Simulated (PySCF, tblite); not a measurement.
**C₃H₁₁BrOSi₂: geometry, infrared bands and NMR shifts**

Aim: predict the infrared bands and NMR shifts of C₃H₁₁BrOSi₂ (`C[Si@@H](O)C[C@@H]([SiH3])Br`).

Computed with tblite 0.8.0 and PySCF 2.14.0, with density-fitted response routines of our own, on a single molecule in the gas phase. Atoms are numbered from 0 throughout.

## (1) The starting structure

18 atoms, charge 0, multiplicity 1; geometry from: force field or distance geometry start.

Bonds of the start (Å): C0–Si1 1.84, Si1–O2 1.72, Si1–C3 1.85, C3–C4 1.48, C4–Si5 1.87, C4–Br6 1.95, C0–H7 1.13, C0–H8 1.11, C0–H9 1.12, Si1–H10 1.48, O2–H11 1.00, C3–H12 1.12, C3–H13 1.10, C4–H14 1.10, Si5–H15 1.48, Si5–H16 1.47, Si5–H17 1.47.

## (2) Optimising the geometry with GFN2-xTB

What the job is given:

```
{"job": {"kind": "relax", "xc": "GFN2-xTB", "basis": "xTB"}, "charge": 0, "multiplicity": 1}
C     -2.465800     0.777100    -0.312700
Si    -1.352500    -0.592100     0.205900
O     -1.554000    -1.949800    -0.823100
C      0.420000    -0.080300     0.366700
C      1.143700     0.065600    -0.921700
Si     2.894200     0.581000    -0.530000
Br     1.315800    -1.703000    -1.720900
H     -2.877400     1.280400     0.614800
H     -1.955300     1.585400    -0.870100
H     -3.339000     0.348200    -0.858800
H     -1.801900    -1.028800     1.547700
H     -2.542100    -2.018600    -0.982700
H      0.941700    -0.878300     0.957200
H      0.494100     0.849000     0.947700
H      0.642700     0.719100    -1.650900
H      3.540000    -0.592800     0.092400
H      3.658500     0.931100    -1.735900
H      2.828800     1.713100     0.397900
```

Started as:

```sh
$ OMP_NUM_THREADS=1 python probes_run.py task.json out
```

The driver reads the jobs from task.json and runs them one after another.

The log of the run:

```text
step      E/eV     max force
  0    -643.64037    2.775
  1    -643.92874    1.137
  2    -643.99154    0.722
  3    -644.03181    0.810
  4    -644.08964    0.507
  5    -644.11354    0.399
  6    -644.13924    0.390
  7    -644.15401    0.319
  8    -644.16535    0.251
  9    -644.17501    0.223
 10    -644.18409    0.218
 11    -644.19079    0.170
 12    -644.19495    0.174
 13    -644.19796    0.148
 14    -644.20064    0.111
 15    -644.20311    0.115
 16    -644.20537    0.129
 17    -644.20731    0.120
 18    -644.20897    0.124
 19    -644.21063    0.150
 20    -644.21253    0.126
 21    -644.21467    0.145
 22    -644.21685    0.126
 23    -644.21877    0.136
 24    -644.22042    0.129
 25    -644.22197    0.103
 26    -644.22339    0.096
 27    -644.22470    0.116
 28    -644.22594    0.141
 29    -644.22716    0.114
 30    -644.22829    0.084
 31    -644.22930    0.097
 32    -644.23022    0.097
 33    -644.23115    0.094
 34    -644.23202    0.061
 35    -644.23277    0.069
 36    -644.23351    0.094
 37    -644.23439    0.091
 38    -644.23539    0.080
 39    -644.23634    0.072
 40    -644.23707    0.058
 41    -644.23758    0.051
 42    -644.23798    0.047
 43    -644.23833    0.044
 44    -644.23870    0.059
 45    -644.23921    0.078
 46    -644.23993    0.086
 47    -644.24076    0.087
 48    -644.24142    0.056
 49    -644.24189    0.050
 50    -644.24236    0.070
 51    -644.24295    0.084
 52    -644.24364    0.082
 53    -644.24437    0.060
 54    -644.24523    0.069
 55    -644.24647    0.104
 56    -644.24822    0.156
 57    -644.25004    0.148
 58    -644.25084    0.088
 59    -644.25158    0.077
 60    -644.25210    0.058
 61    -644.25301    0.053
 62    -644.25360    0.063
 63    -644.25422    0.053
 64    -644.25466    0.049
 65    -644.25512    0.038
 66    -644.25548    0.033
 67    -644.25571    0.039
 68    -644.25588    0.039
 69    -644.25609    0.041
 70    -644.25640    0.041
 71    -644.25668    0.043
 72    -644.25688    0.031
 73    -644.25701    0.025
 74    -644.25716    0.027
 75    -644.25741    0.041
 76    -644.25778    0.066
 77    -644.25825    0.082
 78    -644.25865    0.072
 79    -644.25898    0.063
 80    -644.25925    0.043
 81    -644.25955    0.039
 82    -644.25978    0.048
 83    -644.26010    0.042
 84    -644.26036    0.033
 85    -644.26057    0.028
 86    -644.26074    0.025
 87    -644.26089    0.032
 88    -644.26105    0.034
 89    -644.26123    0.038
 90    -644.26140    0.026
 91    -644.26153    0.030
 92    -644.26165    0.034
 93    -644.26177    0.035
 94    -644.26196    0.029
 95    -644.26227    0.025
 96    -644.26238    0.024
 97    -644.26246    0.024
 98    -644.26257    0.024
 99    -644.26275    0.024
100    -644.26298    0.046
101    -644.26322    0.029
102    -644.26343    0.031
103    -644.26359    0.024
104    -644.26370    0.018
105    -644.26382    0.026
106    -644.26392    0.021
107    -644.26405    0.038
108    -644.26421    0.024
109    -644.26442    0.024
110    -644.26451    0.017
111    -644.26457    0.016
112    -644.26464    0.015
113    -644.26471    0.017
114    -644.26479    0.022
115    -644.26488    0.026
116    -644.26501    0.027
117    -644.26518    0.028
118    -644.26539    0.024
119    -644.26558    0.022
120    -644.26573    0.018
121    -644.26583    0.018
122    -644.26590    0.022
123    -644.26596    0.019
124    -644.26603    0.018
125    -644.26612    0.022
126    -644.26627    0.026
127    -644.26644    0.025
128    -644.26660    0.024
129    -644.26672    0.026
130    -644.26682    0.031
131    -644.26696    0.032
132    -644.26729    0.045
133    -644.26765    0.051
134    -644.26801    0.040
135    -644.26831    0.031
136    -644.26855    0.035
137    -644.26876    0.074
138    -644.26908    0.094
139    -644.26954    0.041
140    -644.27037    0.244
141    -644.27112    0.053
142    -644.27198    0.075
143    -644.26640    0.828
144    -644.27304    0.164
145    -644.27374    0.134
146    -644.27737    0.080
147    -644.27800    0.617
148    -644.28174    0.122
149    -644.28496    0.122
150    -644.28757    0.777
151    -644.29493    0.128
152    -644.29958    0.106
153    -644.29251    1.071
154    -644.30594    0.129
155    -644.30917    0.146
156    -644.30565    0.970
157    -644.31670    0.165
158    -644.31960    0.190
159    -644.32229    0.631
160    -644.32711    0.169
161    -644.32911    0.172
162    -644.33432    0.186
163    -644.33602    0.103
164    -644.33789    0.146
165    -644.33925    0.091
166    -644.34072    0.148
167    -644.34309    0.213
168    -644.34582    0.225
169    -644.34790    0.195
170    -644.34991    0.154
171    -644.35198    0.124
172    -644.35160    0.421
173    -644.35605    0.143
174    -644.35843    0.170
175    -644.36506    0.134
176    -644.36705    0.105
177    -644.36930    0.103
178    -644.37065    0.077
179    -644.37207    0.072
180    -644.37370    0.086
181    -644.37510    0.085
182    -644.37597    0.138
183    -644.37651    0.182
184    -644.37744    0.070
185    -644.37797    0.047
186    -644.37851    0.046
187    -644.37895    0.046
188    -644.37953    0.046
189    -644.38003    0.048
190    -644.38055    0.041
191    -644.38108    0.051
192    -644.38182    0.065
193    -644.38262    0.056
194    -644.38328    0.065
195    -644.38377    0.060
196    -644.38423    0.046
197    -644.38464    0.041
198    -644.38497    0.033
199    -644.38522    0.039
200    -644.38543    0.032
201    -644.38565    0.034
202    -644.38584    0.032
203    -644.38596    0.025
204    -644.38605    0.019
205    -644.38610    0.017
206    -644.38614    0.011
207    -644.38615    0.011
208    -644.38616    0.011
209    -644.38617    0.010
```

Relaxation path: (not every step is listed)

| step | energy from step 0 (eV) | largest force (eV/Å) |
| --- | --- | --- |
| 0 | 0.0000 | 2.7751 |
| 1 | -0.2884 | 1.1367 |
| 2 | -0.3512 | 0.7218 |
| 3 | -0.3914 | 0.8095 |
| 4 | -0.4493 | 0.5065 |
| 5 | -0.4732 | 0.3994 |
| 6 | -0.4989 | 0.3904 |
| 7 | -0.5136 | 0.3190 |
| 8 | -0.5250 | 0.2513 |
| 27 | -0.5843 | 0.1165 |
| 46 | -0.5996 | 0.0865 |
| 65 | -0.6148 | 0.0377 |
| 84 | -0.6200 | 0.0333 |
| 103 | -0.6232 | 0.0244 |
| 122 | -0.6255 | 0.0220 |
| 141 | -0.6308 | 0.0532 |
| 160 | -0.6867 | 0.1687 |
| 179 | -0.7317 | 0.0719 |
| 198 | -0.7446 | 0.0326 |
| 204 | -0.7457 | 0.0191 |
| 205 | -0.7457 | 0.0173 |
| 206 | -0.7458 | 0.0107 |
| 207 | -0.7458 | 0.0114 |
| 208 | -0.7458 | 0.0108 |
| 209 | -0.7458 | 0.0098 |

Close pairs (by a distance rule), those that changed most:

| bond | before (Å) | after (Å) | change (Å) |
| --- | --- | --- | --- |
| Si1–O2 | 1.715 | 1.624 | -0.092 |
| Si1–C3 | 1.852 | 1.922 | +0.070 |
| C0–Si1 | 1.839 | 1.900 | +0.061 |
| O2–H11 | 1.003 | 0.956 | -0.047 |
| C0–H7 | 1.133 | 1.086 | -0.047 |
| C4–Si5 | 1.866 | 1.913 | +0.046 |
| C4–Br6 | 1.948 | 1.981 | +0.033 |
| C3–C4 | 1.485 | 1.516 | +0.031 |

The final coordinates are the input of the step that follows.

## (3) Infrared spectrum with GFN2-xTB

What the job is given:

```
{"job": {"kind": "ir", "xc": "GFN2-xTB", "basis": "xTB"}, "charge": 0, "multiplicity": 1}
C     -2.358537     0.754737    -0.581901
Si    -1.530831    -0.625667     0.428036
O     -1.811857    -2.100946    -0.188867
C      0.351337    -0.258057     0.554320
C      1.006753     0.299872    -0.693957
Si     2.897313     0.552577    -0.549981
Br     0.758614    -0.935495    -2.222578
H     -2.166100     1.738094    -0.163506
H     -2.022719     0.761399    -1.616444
H     -3.434721     0.612338    -0.596993
H     -2.073639    -0.761251     1.774889
H     -1.504293    -2.355978    -1.057218
H      0.868524    -1.171367     0.857687
H      0.527814     0.469745     1.349362
H      0.495958     1.208238    -1.015141
H      3.482495    -0.756632    -0.270491
H      3.372648     1.079151    -1.827310
H      3.132481     1.495561     0.543678
```

The log of the run:

```text
mode    cm-1     km/mol
  1      37.1      0.89
  2      79.1      1.20
  3      95.1      0.67
  4     129.2      0.02
  5     141.4      0.24
  6     151.5      0.07
  7     176.2      2.46
  8     203.4      3.10
  9     231.1      4.24
 10     268.1      6.88
 11     302.5    119.12
 12     342.4     19.40
 13     462.4      2.84
 14     544.6     44.15
 15     588.1     77.05
 16     623.1     88.11
 17     644.6     22.53
 18     675.8     24.20
 19     740.3     37.61
 20     760.6    132.70
 21     767.8    114.11
 22     777.2    218.38
 23     784.7    103.06
 24     790.3    327.72
 25     804.0    207.07
 26     820.9     59.33
 27     836.1    233.66
 28     924.4    220.41
 29    1063.1      9.54
 30    1126.8     27.60
 31    1145.8     27.70
 32    1234.4     18.02
 33    1304.2     19.92
 34    1381.2     24.68
 35    1478.4      2.58
 36    1488.1      0.58
 37    1496.2      1.86
 38    2280.5    294.53
 39    2300.5    201.02
 40    2301.5    234.69
 41    2306.2    427.78
 42    2956.1     15.54
 43    2963.0     52.10
 44    2974.3     12.64
 45    3022.3     38.30
 46    3043.8     27.57
 47    3048.9     17.21
 48    3623.0     11.89
```

The strongest bands and the atoms that carry them (share of the mass-weighted mode):

| cm⁻¹ | km/mol | atoms |
| --- | --- | --- |
| 777 | 218.4 | H16 27 %, H15 20 %, C4 16 %, H17 16 % |
| 790 | 327.7 | H16 23 %, H17 17 %, Si5 15 %, H15 15 % |
| 804 | 207.1 | H11 46 % |
| 836 | 233.7 | H9 32 %, H8 15 %, H11 14 %, C0 12 % |
| 924 | 220.4 | Si1 42 %, O2 42 % |
| 2280 | 294.5 | H17 96 % |
| 2302 | 234.7 | H15 96 % |
| 2306 | 427.8 | H10 96 % |

## (4) Shielding tensors: PBE0/pcSseg-1

Same as in step 3 but for these lines:

```diff
@@ -1,2 +1,2 @@
-{"job": {"kind": "ir", "xc": "GFN2-xTB", "basis": "xTB"}, "charge": 0, "multiplicity": 1}
+{"job": {"kind": "nmr", "xc": "PBE0", "basis": "pcSseg-1"}, "charge": 0, "multiplicity": 1}
 C     -2.358537     0.754737    -0.581901
```

Method: GIAO PBE0/pcSseg-1 NMR shielding, non-relativistic, gas phase.

The log of the run:

```text
coarse grid: 68072 points
cycle   1  E = -3348.1451528250  dE = -7.696e-01  |g| = 1.026e+00  |ddm| = 3.824e+00
cycle   2  E = -3348.0350318645  dE =  1.101e-01  |g| = 1.151e+00  |ddm| = 1.590e+00
cycle   3  E = -3348.2576942984  dE = -2.227e-01  |g| = 2.480e-01  |ddm| = 1.212e+00
cycle   4  E = -3348.2673484343  dE = -9.654e-03  |g| = 6.010e-02  |ddm| = 1.951e-01
cycle   5  E = -3348.2680545489  dE = -7.061e-04  |g| = 1.452e-02  |ddm| = 5.615e-02
cycle   6  E = -3348.2681052763  dE = -5.073e-05  |g| = 3.862e-03  |ddm| = 1.760e-02
cycle   7  E = -3348.2681088240  dE = -3.548e-06  |g| = 1.698e-03  |ddm| = 5.358e-03
final grid: 140856 points
cycle   8  E = -3348.2680782628  dE =  9.305e-07  |g| = 2.617e-03  |ddm| = 4.646e-03
cycle   9  E = -3348.2680754134  dE =  2.849e-06  |g| = 4.213e-03  |ddm| = 6.039e-03
cycle  10  E = -3348.2680799929  dE = -4.579e-06  |g| = 1.768e-04  |ddm| = 3.845e-03
cycle  11  E = -3348.2680800011  dE = -8.240e-09  |g| = 2.118e-05  |ddm| = 1.780e-04
cycle  12  E = -3348.2680800012  dE = -5.730e-11  |g| = 8.301e-06  |ddm| = 2.289e-05
converged SCF energy = -3348.2680800012

GIAO shielding tensors (ppm)
atom      isotropic    diamagn.    paramagn.     s11        s22        s33       span
  0 C      189.101     255.356     -66.256    177.751    190.115    199.436     21.685
  1 Si     351.921     878.748    -526.827    317.072    348.018    390.672     73.600
  2 O      288.206     387.703     -99.496    270.039    281.606    312.975     42.936
  3 C      157.377     256.018     -98.641    142.320    158.914    170.899     28.579
  4 C      140.370     250.362    -109.992    100.541    137.323    183.248     82.708
  5 Si     402.815     879.768    -476.953    368.406    377.081    462.959     94.552
  6 Br    2228.598    3126.147    -897.549   1719.770   2015.512   2950.511   1230.741
  7 H       31.918      32.137      -0.220     26.932     29.716     39.104     12.172
  8 H       30.964      32.583      -1.619     25.597     31.512     35.783     10.187
  9 H       31.178      28.127       3.051     26.814     27.632     39.088     12.273
 10 H       26.783      29.236      -2.452     23.327     24.269     32.755      9.427
 11 H       29.948      32.377      -2.429     20.913     28.264     40.668     19.755
 12 H       30.170      33.462      -3.291     26.470     29.617     34.424      7.953
 13 H       30.831      33.938      -3.107     25.466     28.963     38.064     12.598
 14 H       27.971      33.454      -5.482     25.204     25.459     33.251      8.046
 15 H       27.719      29.299      -1.579     24.331     26.615     32.212      7.881
 16 H       27.521      29.008      -1.487     23.360     25.951     33.253      9.893
 17 H       27.623      29.002      -1.379     23.651     25.307     33.910     10.259
```

Run time: 42 s. Hardware: 1 thread of Arm Neoverse V2, shared host; peak memory 1.1 GiB.

The references, computed at this level on geometries of the same kind, shield at (ppm): 1H TMS 31.72, 13C TMS 186.9, 29Si TMS 349.2, 17O H2O 336.1, 79Br HBr 2622. Their shielding less the atom's gives the shift. The references are single molecules in the gas phase, so shifts against H2O, NH3, PH3, H3PO4 or CFCl3 are not on the usual liquid scales and can be off by tens of ppm. Atoms listed in one row are averaged.

| atoms | environment | σ (ppm) | δ (ppm) | δ scaled to CDCl3 |
| --- | --- | --- | --- | --- |
| C4 | sp3 CH bonded to Br and Si | 140.4 | 46.6 | 28.7 |
| C3 | sp3 CH2 bonded to Si | 157.4 | 29.5 | 26.9 |
| C0 | methyl carbon bonded to Si | 189.1 | -2.2 | -4.0 |
| H10 | hydrogen on a silicon bonded to 2 C, O | 26.78 | 4.93 | – |
| H15, H16, H17 | hydrogen on a silicon bonded to C | 27.62 | 4.10 | – |
| H14 | hydrogen on an sp3 CH bonded to Br and Si | 27.97 | 3.75 | 3.64 |
| H11 | hydrogen on an oxygen bonded to Si | 29.95 | 1.77 | – |
| H12 | hydrogen on an sp3 CH2 bonded to Si | 30.17 | 1.55 | 1.56 |
| H13 | hydrogen on an sp3 CH2 bonded to Si | 30.83 | 0.89 | 0.94 |
| H7, H8, H9 | hydrogen on a methyl carbon bonded to Si | 31.35 | 0.36 | 0.45 |
| Si1 | silicon bonded to 2 C, O, H | 351.9 | -2.8 | – |
| Si5 | silicon bonded to C, 3 H | 402.8 | -53.7 | – |
| O2 | oxygen bonded to Si, H | 288.2 | 47.9 | – |
| Br6 | bromine bonded to C | 2229 | 393 | – |

The scaled column applies a straight-line fit of computed shieldings to shifts measured in CDCl3, with any fitted terms for Cl, Br or S neighbours (root-mean-square error 0.16 ppm for H, 1.9 ppm for C).

Charges from the same density, by scheme (e):

| atoms | Mulliken | IAO | Hirshfeld | ESP fit |
| --- | --- | --- | --- | --- |
| C0 | -0.67 | -0.75 | -0.22 | -0.69 |
| Si1 | 1.02 | 1.15 | 0.42 | 0.90 |
| O2 | -0.56 | -0.79 | -0.31 | -0.74 |
| C3 | -0.50 | -0.57 | -0.17 | -0.53 |
| C4 | -0.50 | -0.38 | -0.08 | -0.31 |
| Si5 | 0.57 | 0.61 | 0.30 | 0.37 |
| Br6 | -0.18 | -0.09 | -0.01 | -0.11 |

Mayer bond orders: C0–Si1 0.93, Si1–O2 1.06, Si1–C3 0.83, C3–C4 1.01, C4–Si5 0.83, C4–Br6 0.97.

The fields below are evaluated on a grid from the run's orbitals.

Frontier orbitals at PBE0/pcSseg-1, with the share of their density that lies nearest to each atom:

| orbital | energy (eV) | lies on |
| --- | --- | --- |
| HOMO | -7.62 | Br6 30 %; C3, C4 about 13 % each; O2 8 % |
| LUMO | -0.53 | Br6 38 %; C4 28 %; H14, H17 about 7 % each |

ELF in a plane through or near 6 of the atoms.

Ten even steps from ' ' (0.00) to '@' (1.00):
```
                                                        
                                                        
                                                        
                                    ..                  
                      ::--..      ----::..              
        ..::::..      %%@@##    ..++**==--****::        
        --++++--..  ::@@@@@@..  ::****++%%@@@@%%        
        ==****--::--==@@@@@@::  ::++##::@@@@@@@@        
        --==..==..##%%--##++    --%%++**%%@@@@%%        
        ::..==++++**@@..++**::::==%%@@##==++++::        
        --==..==..**%%**@@##****....::==..              
      ..##@@@@##++----++**++####..==..::..              
      ::@@@@@@@@%%..  --****====::--++++::              
      ::@@@@@@@@%%    ##@@##::..--####++--..            
        %%@@@@@@==    %%@@**    --####**==..            
        ..++**++..    ==**--    ::****++--..            
                                ..====--..              
                                                        
                                                        
                                                        
```
The map spans 12.3 Å across and 8.9 Å up, centred on the molecule. Atoms in the plane (x, y in Å): C0 (2.2, 1.1), C4 (-1.1, 0.3), Si5 (-3.0, 0.2), H9 (3.3, 1.1), H14 (-0.7, 1.3), H15 (-3.4, -1.2).

log10 of the density (e/Å³) in the same plane.

Ten even steps from ' ' (-4.0) to '@' (1.9):
```
                                                        
                                                        
                                ....::::....            
        ......................::::--------::::..        
      ..::::::::::::::------::----========----::        
    ..::--------------======----==++**++++====--..      
  ..::::====++========++**++====++**********++--::      
  ..::--==++++++++++++**##**====++**@@######++==::      
  ..::--++++**%%******####**++==++**####****++==::      
  ..::--==++##@@%%****%%##**++++++******++++==--..      
  ..::--==++**%%******####************++++==--::        
  ..::--++********++++************%%**++==--::..        
  ..::--==******++====++****++++********++==::..        
    ..::==++++++======++++++++++++******++==::..        
    ..::--======------==++======++******++==::..        
      ..::------::::::--==------==++++++==--::          
        ..::::::......::::::::::--======--::..          
                              ....::::::..              
                                                        
                                                        
```
The map spans 12.3 Å across and 8.9 Å up, centred on the molecule. Atoms in the plane (x, y in Å): C0 (2.2, 1.1), C4 (-1.1, 0.3), Si5 (-3.0, 0.2), H9 (3.3, 1.1), H14 (-0.7, 1.3), H15 (-3.4, -1.2).

On the surface of density 0.002 e/bohr³ the electrostatic potential runs from -1.45 V near O2 to 1.54 V near H11.

## (5) What came out

| quantity | value |
| --- | --- |
| strongest single infrared mode (GFN2-xTB) | 2306 cm⁻¹, 428 km/mol |
| zero-point energy (GFN2-xTB) | 80.4 kcal/mol |
| 13C shifts against TMS (PBE0/pcSseg-1) | 46.6, 29.5, -2.2 ppm |
| 1H shifts against TMS (PBE0/pcSseg-1, means over atoms taken as alike) | 4.93, 4.10, 3.75, 1.77, 1.55, 0.89, 0.36 ppm |
| 29Si shifts against TMS (PBE0/pcSseg-1) | -2.8, -53.7 ppm |
| 17O shifts against H2O (PBE0/pcSseg-1) | 47.9 ppm |
| 79Br shifts against HBr (PBE0/pcSseg-1) | 393 ppm |
| surface potential, least and greatest | -1.45 V and 1.54 V |

In words: Over 209 steps the energy fell by 0.746 eV; of the close pairs, Si1–O2 changed most, 1.715 to 1.624 Å. All 48 modes are real, so the xTB geometry is a minimum. The strongest single mode, at 2306 cm⁻¹, moves mainly H10. Unscaled tight-binding wavenumbers are off by several per cent, some by more. Its intensities can rank the bands wrongly. C4 stands next to heavy halogen, whose spin-orbit shielding this run leaves out, so the computed shift lies too far downfield, most of all for carbon beside Br or I. At PBE0/pcSseg-1: The widest tensor belongs to Br6: span 1231 ppm, with a paramagnetic part of -898 ppm. By nearest atom (PBE0/pcSseg-1), the HOMO sits on Br6 30 %; C3, C4 about 13 % each and the LUMO on Br6 38 %; C4 28 %. Spin-orbit coupling is left out, which matters for shieldings and couplings at and beside the heavy atoms.
